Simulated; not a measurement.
This script makes vertical spin-state energies of CH6BGeNS, SMILES B[C](=N)[GeH2][SH] with the program, Python API.

The script, `spin_ch6bgens.py`:
```python
"""Gap between spin states of CH6BGeNS at one geometry."""

import warnings

import dft
from ase import Atoms

warnings.simplefilter("ignore", dft.DeckWarning)

atoms = Atoms(["B", "C", "N", "Ge", "S", "H", "H", "H", "H", "H", "H"], positions=[
    [-0.606, 0.3321, 1.6645],
    [0.4806, -0.0103, 0.6543],
    [1.6747, 0.2254, 0.9517],
    [0.1053, -0.7342, -1.0685],
    [-0.4734, 0.9009, -2.4755],
    [-0.3925, 0.8709, 2.6997],
    [-1.7584, 0.1983, 1.3656],
    [2.5132, 0.0176, 0.3085],
    [-1.1871, -1.6695, -0.8746],
    [1.2381, -1.5431, -1.6002],
    [-1.5291, 1.3549, -1.6049],
])
mol = dft.Crystal.molecule_from_ase(atoms)

calc = (
    mol.calculation()
    .basis(gaussian="def2-SVP")
    .functional("PBE0")
)
found = {}
for unpaired in [0, 2]:
    summary = calc.spin("collinear", total=unpaired).run().report
    s = unpaired / 2
    found[unpaired] = summary["free_energy_ev"]
    print(f"2S+1 = {unpaired + 1}: E = {found[unpaired]:.5f} eV, <S^2> = {abs(summary['mean_field']['state']['spin_squared']):.3f} (pure state {s * (s + 1):.2f})")
lowest = min(found, key=found.get)
for unpaired, e in found.items():
    print(f"multiplicity {unpaired + 1}: {23.060548 * (e - found[lowest]):.1f} kcal/mol above the lowest")
```

Which spin state is lowest at this geometry, and how far above lie the others?

In order: multiplicity 1 (+0.00 eV) and multiplicity 3 (+1.45 eV), all at the one geometry.

The output:

```console
$ python spin_ch6bgens.py
2S+1 = 1: E = -70625.02085 eV, <S^2> = 0.000 (pure state 0.00)
2S+1 = 3: E = -70623.56815 eV, <S^2> = 2.010 (pure state 2.00)
multiplicity 1: 0.0 kcal/mol above the lowest
multiplicity 3: 33.5 kcal/mol above the lowest
```

Total energies depend on the basis set; only differences at equal settings carry meaning. The geometry is a force-field or estimated start, not a minimum of this method, and the basis set is short of its limit. All parts are taken at fixed geometry, without zero-point energy. Hardware and time: 20 s on 1 thread of Arm Neoverse V2 (shared host), peak memory 0.5 GiB.
